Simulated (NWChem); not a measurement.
# C2H4AlCl (SMILES C=[CH][AlH][Cl]): HF/6-31G(d) (spherical functions)

Aim: the adiabatic ionisation energy of C2H4AlCl at HF/6-31G* (spherical functions), from 2 runs. 

Program for the calculation: NWChem 7.3.0.

1 further run of the same task is left out (set aside as unsound or not needed).

**1. Starting point**

C2H4AlCl: 8 atoms, total charge 0, spin state singlet. SMILES: `C=[CH][AlH][Cl]`. The coordinates come from a PBE0-D4/def2-TZVP relaxation. This is one conformer, not always the lowest. The run starts from this shape.

Bond lengths: C1–C2 1.335 Å, C2–Al3 1.929 Å, Al3–Cl4 2.104 Å, C1–H5 1.088 Å, C1–H6 1.088 Å, C2–H7 1.090 Å, Al3–H8 1.576 Å. Angles: C1–C2–Al3 121.5°, C2–Al3–Cl4 116.6°, C1–C2–H7 117.1°, Al3–C2–H7 121.4°, C2–C1–H5 121.8°, C2–C1–H6 122.6°, C2–Al3–H8 125.7°, Cl4–Al3–H8 117.6°, H5–C1–H6 115.6°.

**2. A geometry optimisation at HF/6-31G(d) (spherical functions)**

Input file c2h4alcl.nw:

```
start c2h4alcl
title "C2H4AlCl"
memory total 2200 mb

geometry units atomic
  C     -0.68124627     2.46382492    -0.58694893
  C      0.86095922     0.90498984     0.66197106
  Al     0.52836742    -2.71610336     0.40194475
  Cl    -2.38899177    -4.07443850    -1.93300085
  H     -2.18490135     1.75801221    -1.79712954
  H     -0.52307619     4.51077626    -0.46600646
  H      2.31831601     1.76878365     1.83454612
  H      2.24461669    -4.72393737     1.77936612
end

basis "ao basis" spherical bse
  * library 6-31G*
end

scf
  thresh 1e-07
  maxiter 80
  print low
end

driver
  maxiter 60
end

freq
  temp 3 298.15 600 900
end

task scf optimize
task scf frequencies
```

Run with:

```
$ nwchem c2h4alcl.nw > c2h4alcl.out
```

What it wrote:

```text
Northwest Computational Chemistry Package (NWChem) 7.3.0
             --------------------------------------------------------

           Job information
           ---------------

    nwchem branch   = 7.3.0
    use scalapack   = T
    input           = c2h4alcl.nw
    prefix          = c2h4alcl.
    data base       = ./c2h4alcl.db
    status          = startup
    nproc           =        1

           Memory information
           ------------------

    heap     =     72089600 doubles =      550.0 Mbytes
    stack    =     72089597 doubles =      550.0 Mbytes
    global   =    144179200 doubles =     1100.0 Mbytes (distinct from heap & stack)
    total    =    288358397 doubles =     2200.0 Mbytes
    verify   = yes
    hardfail = no

           Directory information
           ---------------------

  0 permanent = .
  0 scratch   = .

                                NWChem Input Module
                                -------------------

                                     C2H4AlCl
                                     --------
 C1  symmetry detected

          ------
          auto-z
          ------
  no constraints, skipping    0.0000000000000000
  no constraints, skipping    0.0000000000000000

                             Geometry "geometry" -> ""
                             -------------------------

 Output coordinates in a.u. (scale by  1.000000000 to convert to a.u.)

  No.       Tag          Charge          X              Y              Z
 ---- ---------------- ---------- -------------- -------------- --------------
    1 C                    6.0000    -1.98026715    -3.73312512     0.00169722
    2 C                    6.0000     0.50065364    -3.27141534    -0.00297830
    3 Al                  13.0000     1.80467583     0.13300202     0.00096052
[... 4 lines of this table left out ...]
    8 H                    1.0000     4.68521441     0.89238926     0.00616568

      Atomic Mass
      -----------

      C                 12.000000
      Al                26.981540
      Cl                34.968850
      H                  1.007825

 Effective nuclear repulsion energy (a.u.)     172.9576705282

            Nuclear Dipole moment (a.u.)
            ----------------------------
        X                 Y               Z
 ---------------- ---------------- ----------------
    -0.0000000000    -0.0000000000     0.0000000000

                                Z-matrix (autoz)
                                --------

 Units are Angstrom for bonds and degrees for angles

      Type          Name      I     J     K     L     M      Value
      ----------- --------  ----- ----- ----- ----- ----- ----------
    1 Stretch                  1     2                       1.33539
    2 Stretch                  1     5                       1.08754
    3 Stretch                  1     6                       1.08831
    4 Stretch                  2     3                       1.92918
    5 Stretch                  2     7                       1.09028
    6 Stretch                  3     4                       2.10397
    7 Stretch                  3     8                       1.57640
    8 Bend                     1     2     3               121.50092
    9 Bend                     1     2     7               117.06255
   10 Bend                     2     1     5               121.76356
   11 Bend                     2     1     6               122.59621
   12 Bend                     2     3     4               116.62629
   13 Bend                     2     3     8               125.72749
   14 Bend                     3     2     7               121.43652
   15 Bend                     4     3     8               117.64622
   16 Bend                     5     1     6               115.64023
   17 Torsion                  1     2     3     4          -0.21914
   18 Torsion                  1     2     3     8         179.75876
   19 Torsion                  3     2     1     5           0.05819
   20 Torsion                  3     2     1     6        -179.94975
   21 Torsion                  4     3     2     7         179.83490
   22 Torsion                  5     1     2     7        -179.99359
   23 Torsion                  6     1     2     7          -0.00153
   24 Torsion                  7     2     3     8          -0.18720

            XYZ format geometry
            -------------------
     8
 geometry
 C                    -1.04791232    -1.97548488     0.00089813
 C                     0.26493451    -1.73115857    -0.00157605
 Al                    0.95499339     0.07038164     0.00050828
[... 4 lines of this table left out ...]
 H                     2.47930887     0.47223209     0.00326274

 ==============================================================================
                                internuclear distances
 ------------------------------------------------------------------------------
       center one      |      center two      | atomic units |       a.u.
 ------------------------------------------------------------------------------
    2 C                |   1 C                |     2.52352  |     2.52352
[... 101 lines left out ...]
            Nuclear Dipole moment (a.u.)
[... 43 lines left out ...]
      One-electron energy =  -1421.428971097215
[... 20 lines left out ...]
@ ---- ---------------- -------- -------- -------- -------- -------- --------
[... 43 lines left out ...]
         Total SCF energy =   -779.496687452668
[... 2 lines left out ...]
 Nuclear repulsion energy =    172.595622254143
[... 38 lines left out ...]
            Nuclear Dipole moment (a.u.)
[... 42 lines left out ...]
@    1    -779.49668745 -3.5D-04  0.00290  0.00090  0.01839  0.05218     19.1
[... 43 lines left out ...]
      One-electron energy =  -1419.927379748962
[... 6 lines left out ...]
     step= 1.00 grad=-6.3D-05 hess= 1.7D-05 energy=   -779.496733 mode=downhill
[... 60 lines left out ...]
       Final RHF  results
[... 4 lines left out ...]
      Two-electron energy =    467.905627264642
[... 60 lines left out ...]
       Final RHF  results
[... 4 lines left out ...]
      Two-electron energy =    467.849936482883
[... 6 lines left out ...]
 new step= 1.13                   predicted energy=   -779.496751
[... 62 lines left out ...]
         Total SCF energy =   -779.496750691409
[... 2 lines left out ...]
 Nuclear repulsion energy =    171.843984457714
[... 63 lines left out ...]
         Total SCF energy =   -779.496751742539
[... 2 lines left out ...]
 Nuclear repulsion energy =    171.836014467969
[... 38 lines left out ...]
            Nuclear Dipole moment (a.u.)
[... 30 lines left out ...]
      One-electron energy =  -1419.159088434217
[... 21 lines left out ...]
@    4    -779.49675191 -1.2D-06  0.00010  0.00003  0.00132  0.00396     57.1
[... 43 lines left out ...]
      One-electron energy =  -1419.163268224992
[... 6 lines left out ...]
     step= 1.00 grad=-1.3D-07 hess= 2.9D-08 energy=   -779.496752 mode=accept
[... 55 lines left out ...]
  The SCF is already converged
[... 36 lines left out ...]
      Optimization converged
[... 48 lines left out ...]
                Final and change from initial internal coordinates
[... 89 lines left out ...]
 stpr_wrt_fd_dipole: overwrite of existing file./c2h4alcl.fd_ddipole
[... 37 lines left out ...]
 Derivative Dipole
[... 3 lines left out ...]
 d_dipole_x/<atom=   1,y> =    -0.0751     [   -0.3606]
[... 2 lines left out ...]
 d_dipole_x/<atom=   2,y> =    -0.2899     [   -1.3926]
[... 2 lines left out ...]
 d_dipole_x/<atom=   3,y> =     0.0490     [    0.2355]
[... 2 lines left out ...]
 d_dipole_x/<atom=   4,y> =     0.2141     [    1.0282]
[... 2 lines left out ...]
 d_dipole_x/<atom=   5,y> =     0.0891     [    0.4280]
[... 2 lines left out ...]
 d_dipole_x/<atom=   6,y> =    -0.0944     [   -0.4534]
[... 2 lines left out ...]
 d_dipole_x/<atom=   7,y> =     0.1392     [    0.6686]
[... 2 lines left out ...]
 d_dipole_x/<atom=   8,y> =    -0.0320     [   -0.1537]
[... 3 lines left out ...]
 d_dipole_y/<atom=   1,x> =     0.2105     [    1.0110]
[... 2 lines left out ...]
 d_dipole_y/<atom=   2,x> =    -0.3058     [   -1.4688]
[... 2 lines left out ...]
 d_dipole_y/<atom=   3,x> =    -0.2518     [   -1.2095]
[... 2 lines left out ...]
 d_dipole_y/<atom=   4,x> =     0.3573     [    1.7164]
[... 2 lines left out ...]
 d_dipole_y/<atom=   5,x> =     0.0484     [    0.2326]
[... 2 lines left out ...]
 d_dipole_y/<atom=   6,x> =    -0.0829     [   -0.3983]
[... 2 lines left out ...]
 d_dipole_y/<atom=   7,x> =     0.0277     [    0.1329]
[... 2 lines left out ...]
 d_dipole_y/<atom=   8,x> =    -0.0034     [   -0.0162]
[... 3 lines left out ...]
 Z vector of derivative dipole (au) [debye/angstrom]
[... 2 lines left out ...]
 d_dipole_z/<atom=   1,z> =    -0.2276     [   -1.0932]
[... 2 lines left out ...]
 d_dipole_z/<atom=   2,z> =    -0.5216     [   -2.5056]
[... 2 lines left out ...]
 d_dipole_z/<atom=   3,z> =     1.1068     [    5.3163]
[... 2 lines left out ...]
 d_dipole_z/<atom=   4,z> =    -0.4314     [   -2.0723]
[... 2 lines left out ...]
 d_dipole_z/<atom=   5,z> =     0.1184     [    0.5685]
[... 2 lines left out ...]
 d_dipole_z/<atom=   6,z> =     0.1801     [    0.8652]
[... 2 lines left out ...]
 d_dipole_z/<atom=   7,z> =     0.1368     [    0.6572]
[... 2 lines left out ...]
 d_dipole_z/<atom=   8,z> =    -0.3615     [   -1.7361]
[... 116 lines left out ...]
          MASS-WEIGHTED PROJECTED HESSIAN (Hartree/Bohr/Bohr/Kamu)
[... 2 lines left out ...]
               1            2            3            4            5            6            7            8            9           10
   ----- ----- ----- ----- -----
    1    7.88170D+01
    2    3.50593D+00  5.94921D+01
    3   -1.02165D-01  4.15500D-02  1.25834D+01
    4   -5.01121D+01 -9.79223D+00  6.38222D-02  6.96883D+01
[... 19 lines of this table left out ...]
   24   -5.36118D-04 -3.16230D-03  1.57485D-01 -3.28473D-03  1.50885D-03  2.24388D+00 -2.79778D-02 -8.13596D-03 -3.66632D+00 -7.62722D-04

              11           12           13           14           15           16           17           18           19           20
   ----- ----- ----- ----- -----
   11    2.91699D+00
   12   -6.75152D-05  1.12295D-01
   13    2.15615D-02 -2.55963D-04  2.22450D+02
   14   -2.48133D-02 -2.28378D-05 -1.62768D+02  2.39635D+02
[... 9 lines of this table left out ...]
   24   -1.71086D-04  7.82668D-01  9.90981D-04 -5.01870D-04  7.61173D-01 -5.00986D-03  1.26703D-03 -1.62284D+00  2.25660D-03  2.77944D-03

              21           22           23           24
   ----- ----- ----- ----- -----
   21    3.06277D+01
   22   -7.95135D-04  1.48492D+02
   23    1.05958D-03  3.28696D+01  2.60523D+01
   24   -3.67766D-01  1.64201D-01  4.52655D-02  7.30309D+00

 center of mass
 --------------
 x =   0.02447623 y =   0.20972014 z =   0.00050111

 moments of inertia (a.u.)
 ------------------
         709.871850920342          -6.746255070767           0.025082825020
          -6.746255070767         205.857494400898          -0.112945319092
           0.025082825020          -0.112945319092         915.728996661030

 Rotational Constants
 --------------------
 A=   0.292564 cm-1  (  0.420926 K)
 B=   0.084794 cm-1  (  0.121996 K)
 C=   0.065740 cm-1  (  0.094583 K)

 Temperature                      =   298.15K
 frequency scaling parameter      =   1.0000

 Zero-Point correction to Energy  =   33.800 kcal/mol  (  0.053865 au)
 Thermal correction to Energy     =   37.325 kcal/mol  (  0.059480 au)
 Thermal correction to Enthalpy   =   37.917 kcal/mol  (  0.060424 au)

 Total Entropy                    =   76.152 cal/mol-K
   - Translational                =   39.386 cal/mol-K (mol. weight =  89.9817)
   - Rotational                   =   26.383 cal/mol-K (symmetry #  =        1)
   - Vibrational                  =   10.384 cal/mol-K

 Cv (constant volume heat capacity) =   17.857 cal/mol-K
   - Translational                  =    2.979 cal/mol-K
   - Rotational                     =    2.979 cal/mol-K
   - Vibrational                    =   11.898 cal/mol-K

 Temperature                      =   600.00K
 frequency scaling parameter      =   1.0000

 Zero-Point correction to Energy  =   33.800 kcal/mol  (  0.053865 au)
 Thermal correction to Energy     =   44.070 kcal/mol  (  0.070231 au)
 Thermal correction to Enthalpy   =   45.262 kcal/mol  (  0.072130 au)

 Total Entropy                    =   92.834 cal/mol-K
   - Translational                =   42.858 cal/mol-K (mol. weight =  89.9817)
   - Rotational                   =   28.467 cal/mol-K (symmetry #  =        1)
   - Vibrational                  =   21.509 cal/mol-K

 Cv (constant volume heat capacity) =   26.093 cal/mol-K
   - Translational                  =    2.979 cal/mol-K
   - Rotational                     =    2.979 cal/mol-K
   - Vibrational                    =   20.134 cal/mol-K

 Temperature                      =   900.00K
 frequency scaling parameter      =   1.0000

 Zero-Point correction to Energy  =   33.800 kcal/mol  (  0.053865 au)
 Thermal correction to Energy     =   52.682 kcal/mol  (  0.083955 au)
 Thermal correction to Enthalpy   =   54.470 kcal/mol  (  0.086804 au)

 Total Entropy                    =  105.213 cal/mol-K
   - Translational                =   44.872 cal/mol-K (mol. weight =  89.9817)
   - Rotational                   =   29.675 cal/mol-K (symmetry #  =        1)
   - Vibrational                  =   30.667 cal/mol-K

 Cv (constant volume heat capacity) =   30.934 cal/mol-K
   - Translational                  =    2.979 cal/mol-K
   - Rotational                     =    2.979 cal/mol-K
   - Vibrational                    =   24.975 cal/mol-K

          -------------------------------------------------
          NORMAL MODE EIGENVECTORS IN CARTESIAN COORDINATES
          -------------------------------------------------
             (Projected Frequencies expressed in cm-1)

                    1           2           3           4           5           6

 P.Frequency       -0.00       -0.00       -0.00       -0.00        0.00        0.00

           1     0.00004    -0.00008     0.16781     0.00003    -0.01435    -0.00319
[... 22 lines of this table left out ...]
          24    -0.09093     0.32816    -0.00000    -0.03574    -0.00000     0.00000

                    7           8           9          10          11          12

 P.Frequency      112.17      124.80      354.61      387.61      507.52      570.10

           1     0.00048     0.02388    -0.07273    -0.00055    -0.03217    -0.00013
[... 22 lines of this table left out ...]
          24     0.31156    -0.00334    -0.00500     0.59862     0.00124     0.64768

                   13          14          15          16          17          18

 P.Frequency      640.32      747.86     1098.45     1146.72     1157.15     1407.75

           1    -0.05285    -0.01308     0.01270    -0.00023    -0.00004    -0.07944
[... 22 lines of this table left out ...]
          24    -0.00082    -0.00030    -0.00016    -0.00743    -0.00045     0.00004

                   19          20          21          22          23          24

 P.Frequency     1565.96     1790.09     2071.02     3280.50     3309.28     3383.15

           1    -0.04433    -0.17890    -0.00014    -0.01295     0.06144    -0.02670
[... 22 lines of this table left out ...]
          24    -0.00003    -0.00003     0.00111     0.00001     0.00000    -0.00000

 ----------------------------------------------------------------------------
 Normal Eigenvalue ||    Projected Derivative Dipole Moments (debye/angs)
  Mode   [cm**-1]  ||      [d/dqX]             [d/dqY]           [d/dqZ]
 ------ ---------- || ------------------ ------------------ -----------------
    1       -0.000 ||       0.000              -0.000             0.092
    2       -0.000 ||      -0.000              -0.000             0.070
    3       -0.000 ||       0.105               0.024            -0.000
[... 20 lines of this table left out ...]
   24     3383.153 ||      -0.158               0.633             0.001
 ----------------------------------------------------------------------------

 ----------------------------------------------------------------------------
 Normal Eigenvalue ||           Projected Infra Red Intensities
  Mode   [cm**-1]  || [atomic units] [(debye/angs)**2] [(KM/mol)] [arbitrary]
 ------ ---------- || -------------- ----------------- ---------- -----------
    1       -0.000 ||    0.000370           0.009         0.361       0.077
    2       -0.000 ||    0.000212           0.005         0.206       0.044
    3       -0.000 ||    0.000507           0.012         0.494       0.105
[... 20 lines of this table left out ...]
   24     3383.153 ||    0.018433           0.425        17.970       3.825
 ----------------------------------------------------------------------------

 vib:animation  F

 Task  times  cpu:       20.1s     wall:       20.1s
 Total times  cpu:       84.8s     wall:       84.8s
```

Run time: 86 s. Hardware: 1 thread of AMD EPYC 9R45 (Zen 5), shared host; peak memory 0.14 GiB.

The path in brief:

```tsv
step	energy from the first frame kept (eV)
0	0.0000
1	-0.0095
2	-0.0111
3	-0.0113
4	-0.0113
5	-0.0113
```

After the run. Bond lengths: C1–C2 1.331 Å, C2–Al3 1.939 Å, Al3–Cl4 2.118 Å, C1–H5 1.077 Å, C1–H6 1.079 Å, C2–H7 1.082 Å, Al3–H8 1.573 Å. Angles: C1–C2–Al3 122.9°, C2–Al3–Cl4 117.7°, C1–C2–H7 116.7°, Al3–C2–H7 120.4°, C2–C1–H5 122.3°, C2–C1–H6 122.5°, C2–Al3–H8 125.2°, Cl4–Al3–H8 117.1°, H5–C1–H6 115.2°.

(Part 1 of 2 ends here.)
